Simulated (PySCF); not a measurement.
# tetramethylarsonium (C4H12As+): a tour of settings

Aim: see how tetramethylarsonium (C4H12As+) (`C[As+](C)(C)C`) answers to the choice of functional, basis, grid and SCF options.

Computed with PySCF 2.14.0, with density-fitted response routines of our own, on a single molecule, in the gas phase or a continuum. Atoms count from 0, in the outputs and in this text.

### 1 The starting structure

17 atoms, charge 1, multiplicity 1; geometry from: GFN2-xTB.

Bonds of the start (Å): C0–As1 1.93, As1–C2 1.93, As1–C3 1.93, As1–C4 1.93, C0–H5 1.09, C0–H6 1.09, C0–H7 1.09, C2–H8 1.09, C2–H9 1.09, C2–H10 1.09, C3–H11 1.09, C3–H12 1.09, C3–H13 1.09, C4–H14 1.09, C4–H15 1.09, C4–H16 1.09.

### 2 Spin-spin couplings: PBE0/cc-pVDZ in tetrahydrofuran

The job: settings as JSON, then the geometry in Å.

```
{"job": {"kind": "j", "xc": "PBE0", "basis": "cc-pVDZ", "solvent": "tetrahydrofuran", "scf": {"damp": 0.1}}, "charge": 1, "multiplicity": 1}
C     -0.481125    -1.123674    -1.501698
As    -0.001287    -0.000772    -0.001115
C     -0.041150     1.854869    -0.546486
C     -1.258911    -0.273982     1.442701
C      1.779125    -0.455531     0.602711
H     -1.486056    -0.870529    -1.846696
H     -0.459200    -2.173514    -1.201242
H      0.226425    -0.970681    -2.319632
H      0.235331     2.493648     0.295243
H     -1.045604     2.121156    -0.883027
H      0.664608     2.015476    -1.364451
H     -2.266988    -0.018234     1.109809
H     -1.240306    -1.319577     1.757373
H     -0.991246     0.360254     2.290535
H      1.809126    -1.501898     0.914090
H      2.495640    -0.302254    -0.207190
H      2.054618     0.177272     1.449164
```

With the program's defaults for keys left out, this is: PBE0/cc-pVDZ indirect spin-spin coupling, non-relativistic, IEF-PCM tetrahydrofuran.

On the command line:

```
$ OMP_NUM_THREADS=1 python probes_run.py task.json out
```

This one command runs all jobs of the session in turn.

Output:

```text
damping 0.10 in the first 6 cycles
final grid: 122376 points
cycle   1  E = -2394.8358853689  dE = -3.696e-01  |g| = 3.947e-01  |ddm| = 6.914e+00
cycle   2  E = -2394.8475851402  dE = -1.170e-02  |g| = 3.284e-01  |ddm| = 1.562e+00
cycle   3  E = -2394.8542165728  dE = -6.631e-03  |g| = 2.912e-01  |ddm| = 1.270e+00
cycle   4  E = -2394.8593265795  dE = -5.110e-03  |g| = 2.509e-01  |ddm| = 1.110e+00
cycle   5  E = -2394.8631279207  dE = -3.801e-03  |g| = 2.209e-01  |ddm| = 9.668e-01
cycle   6  E = -2394.8611789418  dE =  1.949e-03  |g| = 2.359e-01  |ddm| = 9.337e-01
cycle   7  E = -2394.8587791039  dE =  2.400e-03  |g| = 2.577e-01  |ddm| = 1.005e+00
cycle   8  E = -2394.8752652721  dE = -1.649e-02  |g| = 1.552e-03  |ddm| = 5.120e-01
cycle   9  E = -2394.8752657794  dE = -5.073e-07  |g| = 8.665e-04  |ddm| = 6.000e-03
cycle  10  E = -2394.8752659956  dE = -2.162e-07  |g| = 5.427e-05  |ddm| = 2.339e-03
cycle  11  E = -2394.8752659963  dE = -6.271e-10  |g| = 2.346e-05  |ddm| = 1.514e-04
converged SCF energy = -2394.8752659963

Indirect spin-spin couplings (Hz)
  i      j    bonds     total        FC       PSO       DSO        SD
  0 C    2 C    2      1.134     1.318    -0.101    -0.083         -
  0 C    3 C    2      1.120     1.303    -0.100    -0.083         -
  0 C    4 C    2      1.129     1.312    -0.101    -0.083         -
  0 C    5 H    1    138.920   137.185     0.724     1.011         -
  0 C    6 H    1    139.034   137.301     0.722     1.011         -
  0 C    7 H    1    139.009   137.275     0.722     1.011         -
  0 C    8 H    3      3.942     4.449     0.172    -0.679         -
  0 C    9 H    3     -0.089    -0.030     0.020    -0.079         -
  0 C   10 H    3     -0.071    -0.015     0.019    -0.074         -
  0 C   11 H    3     -0.088    -0.029     0.020    -0.078         -
  0 C   12 H    3     -0.089    -0.030     0.020    -0.079         -
  0 C   13 H    3      3.936     4.444     0.172    -0.681         -
  0 C   14 H    3     -0.081    -0.023     0.020    -0.078         -
  0 C   15 H    3     -0.082    -0.025     0.019    -0.077         -
  0 C   16 H    3      3.938     4.446     0.172    -0.680         -
  2 C    3 C    2      1.132     1.315    -0.101    -0.083         -
  2 C    4 C    2      1.127     1.310    -0.101    -0.083         -
  2 C    5 H    3     -0.081    -0.024     0.019    -0.076         -
  2 C    6 H    3      3.949     4.456     0.173    -0.679         -
  2 C    7 H    3     -0.078    -0.021     0.019    -0.075         -
  2 C    8 H    1    138.962   137.226     0.724     1.012         -
  2 C    9 H    1    138.993   137.259     0.723     1.011         -
  2 C   10 H    1    138.953   137.218     0.723     1.012         -
  2 C   11 H    3     -0.080    -0.023     0.019    -0.077         -
  2 C   12 H    3      3.953     4.460     0.173    -0.679         -
  2 C   13 H    3     -0.076    -0.021     0.019    -0.075         -
  2 C   14 H    3      3.956     4.462     0.173    -0.679         -
  2 C   15 H    3     -0.077    -0.020     0.019    -0.076         -
  2 C   16 H    3     -0.073    -0.017     0.019    -0.075         -
  3 C    4 C    2      1.135     1.319    -0.101    -0.082         -
  3 C    5 H    3     -0.084    -0.025     0.020    -0.078         -
  3 C    6 H    3     -0.090    -0.031     0.020    -0.079         -
  3 C    7 H    3      3.933     4.441     0.172    -0.680         -
  3 C    8 H    3     -0.086    -0.029     0.020    -0.077         -
  3 C    9 H    3     -0.074    -0.018     0.019    -0.075         -
  3 C   10 H    3      3.942     4.449     0.173    -0.680         -
  3 C   11 H    1    138.948   137.213     0.723     1.012         -
  3 C   12 H    1    138.966   137.231     0.723     1.012         -
  3 C   13 H    1    138.950   137.213     0.724     1.013         -
  3 C   14 H    3     -0.079    -0.022     0.019    -0.076         -
  3 C   15 H    3      3.949     4.456     0.173    -0.679         -
  3 C   16 H    3     -0.077    -0.021     0.019    -0.075         -
  4 C    5 H    3      3.941     4.449     0.172    -0.680         -
  4 C    6 H    3     -0.082    -0.025     0.019    -0.077         -
  4 C    7 H    3     -0.079    -0.022     0.020    -0.077         -
  4 C    8 H    3     -0.068    -0.013     0.019    -0.073         -
  4 C    9 H    3      3.948     4.454     0.173    -0.679         -
  4 C   10 H    3     -0.086    -0.028     0.020    -0.078         -
  4 C   11 H    3      3.954     4.461     0.173    -0.679         -
  4 C   12 H    3     -0.077    -0.020     0.019    -0.076         -
  4 C   13 H    3     -0.079    -0.023     0.019    -0.075         -
  4 C   14 H    1    138.957   137.222     0.723     1.012         -
  4 C   15 H    1    139.021   137.286     0.722     1.012         -
  4 C   16 H    1    138.918   137.181     0.724     1.013         -
  5 H    6 H    2    -11.513   -11.893     2.191    -1.811         -
  5 H    7 H    2    -11.556   -11.941     2.188    -1.804         -
  5 H    8 H    4     -1.342    -0.343     0.750    -1.749         -
  5 H    9 H    4      0.404    -0.071    -0.477     0.951         -
  5 H   11 H    4      0.396    -0.078    -0.478     0.952         -
  5 H   12 H    4     -0.156     0.026     0.250    -0.432         -
  5 H   13 H    4     -1.347    -0.347     0.748    -1.748         -
  5 H   14 H    4     -1.346    -0.348     0.749    -1.748         -
  5 H   15 H    4     -1.346    -0.348     0.749    -1.746         -
  6 H    7 H    2    -11.538   -11.920     2.190    -1.808         -
  6 H    9 H    4     -1.346    -0.347     0.749    -1.748         -
  6 H   10 H    4     -1.334    -0.340     0.748    -1.742         -
  6 H   11 H    4     -0.156     0.026     0.250    -0.432         -
  6 H   12 H    4      0.401    -0.071    -0.475     0.947         -
  6 H   13 H    4     -1.347    -0.345     0.749    -1.751         -
  6 H   14 H    4      0.400    -0.075    -0.478     0.953         -
  6 H   15 H    4     -0.154     0.023     0.248    -0.425         -
  6 H   16 H    4     -1.348    -0.349     0.749    -1.748         -
  7 H    8 H    4     -1.337    -0.342     0.747    -1.742         -
  7 H    9 H    4     -0.154     0.027     0.252    -0.433         -
  7 H   10 H    4      0.416    -0.068    -0.485     0.969         -
  7 H   11 H    4     -1.349    -0.350     0.748    -1.747         -
  7 H   12 H    4     -1.345    -0.344     0.749    -1.750         -
  7 H   14 H    4     -0.158     0.024     0.251    -0.432         -
  7 H   15 H    4      0.405    -0.073    -0.480     0.957         -
  7 H   16 H    4     -1.344    -0.345     0.748    -1.747         -
  8 H    9 H    2    -11.539   -11.921     2.189    -1.807         -
  8 H   10 H    2    -11.533   -11.917     2.189    -1.806         -
  8 H   11 H    4     -0.155     0.026     0.252    -0.433         -
  8 H   12 H    4     -1.344    -0.347     0.749    -1.746         -
  8 H   13 H    4      0.407    -0.073    -0.482     0.963         -
  8 H   14 H    4     -1.335    -0.342     0.749    -1.742         -
  8 H   16 H    4      0.417    -0.069    -0.487     0.973         -
  9 H   10 H    2    -11.532   -11.914     2.189    -1.807         -
  9 H   11 H    4      0.410    -0.071    -0.482     0.962         -
  9 H   12 H    4     -1.339    -0.344     0.750    -1.745         -
  9 H   15 H    4     -1.342    -0.344     0.751    -1.749         -
  9 H   16 H    4     -1.336    -0.342     0.747    -1.741         -
 10 H   11 H    4     -1.338    -0.342     0.748    -1.744         -
 10 H   13 H    4     -1.342    -0.345     0.750    -1.747         -
 10 H   14 H    4     -1.345    -0.346     0.750    -1.748         -
 10 H   15 H    4      0.406    -0.070    -0.478     0.954         -
 10 H   16 H    4     -0.156     0.024     0.251    -0.432         -
 11 H   12 H    2    -11.535   -11.916     2.192    -1.810         -
 11 H   13 H    2    -11.552   -11.937     2.189    -1.804         -
 11 H   14 H    4     -1.341    -0.344     0.750    -1.746         -
 11 H   16 H    4     -1.338    -0.343     0.749    -1.745         -
 12 H   13 H    2    -11.517   -11.899     2.191    -1.809         -
 12 H   14 H    4      0.409    -0.071    -0.481     0.960         -
 12 H   15 H    4     -1.339    -0.342     0.750    -1.746         -
 12 H   16 H    4     -0.150     0.025     0.247    -0.423         -
 13 H   14 H    4     -0.151     0.026     0.249    -0.426         -
 13 H   15 H    4     -1.342    -0.346     0.749    -1.745         -
 13 H   16 H    4      0.411    -0.072    -0.485     0.968         -
 14 H   15 H    2    -11.531   -11.912     2.191    -1.809         -
 14 H   16 H    2    -11.551   -11.936     2.189    -1.804         -
 15 H   16 H    2    -11.523   -11.905     2.190    -1.808         -
```

Run time: 24 s. Hardware: 1 thread of Arm Neoverse V2, shared host; peak memory 0.86 GiB.

This basis has no tight s functions, so the Fermi-contact terms are rough.

Couplings of 1 Hz or more over one to four bonds, nine at most for each number, with means over like pairs (isotopes 13C, 1H):

| pair | bonds | J (Hz) | Fermi contact (Hz) |
| --- | --- | --- | --- |
| C0–H5 | 1 | 139.0 | 137.2 |
| H5–H6 | 2 | -11.5 | -11.9 |
| C0–C2 | 2 | 1.1 | 1.3 |
| C0–H8 | 3 | 1.3 | 1.5 |

Means hide unlike values in this fixed geometry: C0–H8 from -0.1 to 4.0 Hz. They hold only if the pairs exchange fast.

The spin-dipole term was not solved, so all couplings lack that part.

The response was solved for the nuclei of C, H alone, so couplings that need other nuclei can be missing.

### 3 Indirect couplings: PBE/ANO-RCC-VDZP

The job, as its differences from that of step 2:

```diff
@@ -1,2 +1,2 @@
-{"job": {"kind": "j", "xc": "PBE0", "basis": "cc-pVDZ", "solvent": "tetrahydrofuran", "scf": {"damp": 0.1}}, "charge": 1, "multiplicity": 1}
+{"job": {"kind": "j", "xc": "PBE", "basis": "ANO-RCC-VDZP", "scf": {"guess": "vsap"}}, "charge": 1, "multiplicity": 1}
 C     -0.481125    -1.123674    -1.501698
```

With the program's defaults for keys left out, this is: PBE/ANO-RCC-VDZP indirect spin-spin coupling, non-relativistic, gas phase.

ANO-RCC is contracted for a relativistic Hamiltonian, so without one its core functions misfit and properties at heavier nuclei are off.

Output:

```text
final grid: 122376 points
cycle   1  E = -2376.9381368500  dE =  9.644e-01  |g| = 2.604e+00  |ddm| = 5.700e+00
cycle   2  E = -2375.5279081131  dE =  1.410e+00  |g| = 3.805e+00  |ddm| = 6.196e+00
cycle   3  E = -2379.0583088583  dE = -3.530e+00  |g| = 4.259e-01  |ddm| = 2.394e+00
cycle   4  E = -2379.0943512250  dE = -3.604e-02  |g| = 3.105e-01  |ddm| = 8.702e-01
cycle   5  E = -2379.1190358720  dE = -2.468e-02  |g| = 1.276e-02  |ddm| = 3.323e-01
cycle   6  E = -2379.1190796149  dE = -4.374e-05  |g| = 3.483e-03  |ddm| = 2.588e-02
cycle   7  E = -2379.1190838914  dE = -4.276e-06  |g| = 3.592e-04  |ddm| = 5.976e-03
cycle   8  E = -2379.1190839037  dE = -1.234e-08  |g| = 2.840e-04  |ddm| = 6.655e-04
cycle   9  E = -2379.1190839254  dE = -2.167e-08  |g| = 5.104e-05  |ddm| = 3.487e-04
cycle  10  E = -2379.1190839260  dE = -6.480e-10  |g| = 3.734e-06  |ddm| = 5.611e-05
converged SCF energy = -2379.1190839260

Indirect spin-spin couplings (Hz)
  i      j    bonds     total        FC       PSO       DSO        SD
  0 C    2 C    2      1.622     1.836    -0.130    -0.084         -
  0 C    3 C    2      1.599     1.812    -0.129    -0.085         -
  0 C    4 C    2      1.610     1.823    -0.129    -0.084         -
  0 C    5 H    1    114.928   112.927     1.003     0.998         -
  0 C    6 H    1    115.062   113.063     1.002     0.997         -
  0 C    7 H    1    114.953   112.952     1.003     0.998         -
  0 C    8 H    3      6.351     6.853     0.181    -0.682         -
  0 C    9 H    3      0.182     0.242     0.021    -0.082         -
  0 C   10 H    3      0.222     0.278     0.020    -0.077         -
  0 C   11 H    3      0.188     0.249     0.021    -0.081         -
  0 C   12 H    3      0.190     0.251     0.021    -0.082         -
  0 C   13 H    3      6.348     6.851     0.180    -0.684         -
  0 C   14 H    3      0.193     0.253     0.021    -0.081         -
  0 C   15 H    3      0.196     0.254     0.021    -0.079         -
  0 C   16 H    3      6.341     6.843     0.180    -0.683         -
  2 C    3 C    2      1.619     1.833    -0.130    -0.084         -
  2 C    4 C    2      1.617     1.831    -0.130    -0.084         -
  2 C    5 H    3      0.199     0.258     0.020    -0.079         -
  2 C    6 H    3      6.363     6.865     0.181    -0.682         -
  2 C    7 H    3      0.209     0.267     0.021    -0.078         -
  2 C    8 H    1    114.928   112.926     1.004     0.998         -
  2 C    9 H    1    115.015   113.014     1.003     0.998         -
  2 C   10 H    1    114.932   112.931     1.003     0.998         -
  2 C   11 H    3      0.204     0.263     0.021    -0.079         -
  2 C   12 H    3      6.363     6.865     0.181    -0.682         -
  2 C   13 H    3      0.207     0.265     0.020    -0.078         -
  2 C   14 H    3      6.367     6.869     0.181    -0.682         -
  2 C   15 H    3      0.205     0.264     0.020    -0.079         -
  2 C   16 H    3      0.215     0.273     0.020    -0.078         -
  3 C    4 C    2      1.622     1.836    -0.130    -0.084         -
  3 C    5 H    3      0.195     0.255     0.021    -0.081         -
  3 C    6 H    3      0.190     0.251     0.021    -0.082         -
  3 C    7 H    3      6.345     6.848     0.180    -0.683         -
  3 C    8 H    3      0.188     0.247     0.021    -0.080         -
  3 C    9 H    3      0.218     0.275     0.020    -0.078         -
  3 C   10 H    3      6.353     6.854     0.181    -0.682         -
  3 C   11 H    1    114.881   112.879     1.003     0.998         -
  3 C   12 H    1    114.964   112.963     1.003     0.999         -
  3 C   13 H    1    114.873   112.869     1.004     0.999         -
  3 C   14 H    3      0.204     0.262     0.021    -0.079         -
  3 C   15 H    3      6.359     6.860     0.181    -0.682         -
  3 C   16 H    3      0.206     0.264     0.020    -0.078         -
  4 C    5 H    3      6.349     6.851     0.180    -0.683         -
  4 C    6 H    3      0.192     0.251     0.021    -0.080         -
  4 C    7 H    3      0.197     0.257     0.021    -0.080         -
  4 C    8 H    3      0.226     0.282     0.020    -0.076         -
  4 C    9 H    3      6.359     6.860     0.181    -0.682         -
  4 C   10 H    3      0.188     0.248     0.021    -0.081         -
  4 C   11 H    3      6.364     6.865     0.181    -0.682         -
  4 C   12 H    3      0.207     0.265     0.020    -0.079         -
  4 C   13 H    3      0.203     0.261     0.021    -0.078         -
  4 C   14 H    1    114.927   112.926     1.003     0.998         -
  4 C   15 H    1    114.996   112.995     1.003     0.998         -
  4 C   16 H    1    114.841   112.837     1.005     0.999         -
  5 H    6 H    2    -17.453   -17.999     2.379    -1.832         -
  5 H    7 H    2    -17.506   -18.056     2.375    -1.825         -
  5 H    8 H    4     -1.399    -0.462     0.819    -1.756         -
  5 H    9 H    4      0.396    -0.059    -0.492     0.947         -
  5 H   11 H    4      0.386    -0.068    -0.493     0.947         -
  5 H   13 H    4     -1.405    -0.468     0.816    -1.754         -
  5 H   14 H    4     -1.406    -0.469     0.817    -1.754         -
  5 H   15 H    4     -1.405    -0.469     0.817    -1.752         -
  5 H   16 H    4      0.944     2.506     0.982    -2.544         -
  6 H    7 H    2    -17.470   -18.018     2.377    -1.829         -
  6 H    8 H    4      0.966     2.526     0.983    -2.542         -
  6 H    9 H    4     -1.405    -0.469     0.818    -1.754         -
  6 H   10 H    4     -1.389    -0.458     0.817    -1.748         -
  6 H   12 H    4      0.394    -0.058    -0.491     0.942         -
  6 H   13 H    4     -1.404    -0.465     0.817    -1.757         -
  6 H   14 H    4      0.390    -0.065    -0.493     0.948         -
  6 H   16 H    4     -1.408    -0.472     0.818    -1.754         -
  7 H    8 H    4     -1.394    -0.462     0.816    -1.748         -
  7 H   10 H    4      0.408    -0.055    -0.501     0.964         -
  7 H   11 H    4     -1.409    -0.472     0.817    -1.753         -
  7 H   12 H    4     -1.403    -0.464     0.817    -1.756         -
  7 H   13 H    4      0.945     2.507     0.981    -2.544         -
  7 H   15 H    4      0.396    -0.061    -0.495     0.952         -
  7 H   16 H    4     -1.401    -0.465     0.817    -1.753         -
  8 H    9 H    2    -17.483   -18.031     2.376    -1.828         -
  8 H   10 H    2    -17.474   -18.023     2.376    -1.827         -
  8 H   12 H    4     -1.402    -0.467     0.817    -1.752         -
  8 H   13 H    4      0.400    -0.060    -0.498     0.958         -
  8 H   14 H    4     -1.390    -0.459     0.817    -1.748         -
  8 H   16 H    4      0.410    -0.055    -0.503     0.968         -
  9 H   10 H    2    -17.473   -18.021     2.376    -1.828         -
  9 H   11 H    4      0.402    -0.058    -0.497     0.957         -
  9 H   12 H    4     -1.395    -0.462     0.818    -1.751         -
  9 H   14 H    4      0.976     2.535     0.983    -2.542         -
  9 H   15 H    4     -1.398    -0.462     0.819    -1.755         -
  9 H   16 H    4     -1.392    -0.460     0.816    -1.747         -
 10 H   11 H    4     -1.394    -0.460     0.817    -1.751         -
 10 H   12 H    4      0.967     2.527     0.983    -2.543         -
 10 H   13 H    4     -1.397    -0.463     0.818    -1.753         -
 10 H   14 H    4     -1.404    -0.467     0.818    -1.755         -
 10 H   15 H    4      0.399    -0.056    -0.493     0.949         -
 11 H   12 H    2    -17.478   -18.025     2.379    -1.831         -
 11 H   13 H    2    -17.496   -18.046     2.376    -1.825         -
 11 H   14 H    4     -1.398    -0.464     0.818    -1.752         -
 11 H   15 H    4      0.972     2.532     0.984    -2.543         -
 11 H   16 H    4     -1.394    -0.461     0.818    -1.751         -
 12 H   13 H    2    -17.449   -17.997     2.379    -1.831         -
 12 H   14 H    4      0.400    -0.059    -0.496     0.955         -
 12 H   15 H    4     -1.395    -0.461     0.818    -1.753         -
 13 H   15 H    4     -1.399    -0.465     0.817    -1.751         -
 13 H   16 H    4      0.404    -0.059    -0.501     0.964         -
 14 H   15 H    2    -17.471   -18.018     2.378    -1.831         -
 14 H   16 H    2    -17.502   -18.052     2.376    -1.826         -
 15 H   16 H    2    -17.459   -18.008     2.377    -1.829         -
```

Run time: 50 s. Hardware: 1 thread of Arm Neoverse V2, shared host.

The basis is not made for couplings: without tight functions at the nuclei these values are rough.

This run: J(C0,H5) 114.9 Hz, J(H5,H6) -17.5 Hz, J(C0,H8) 2.3 Hz (means over like pairs).

(Part 1 of 2 ends here.)
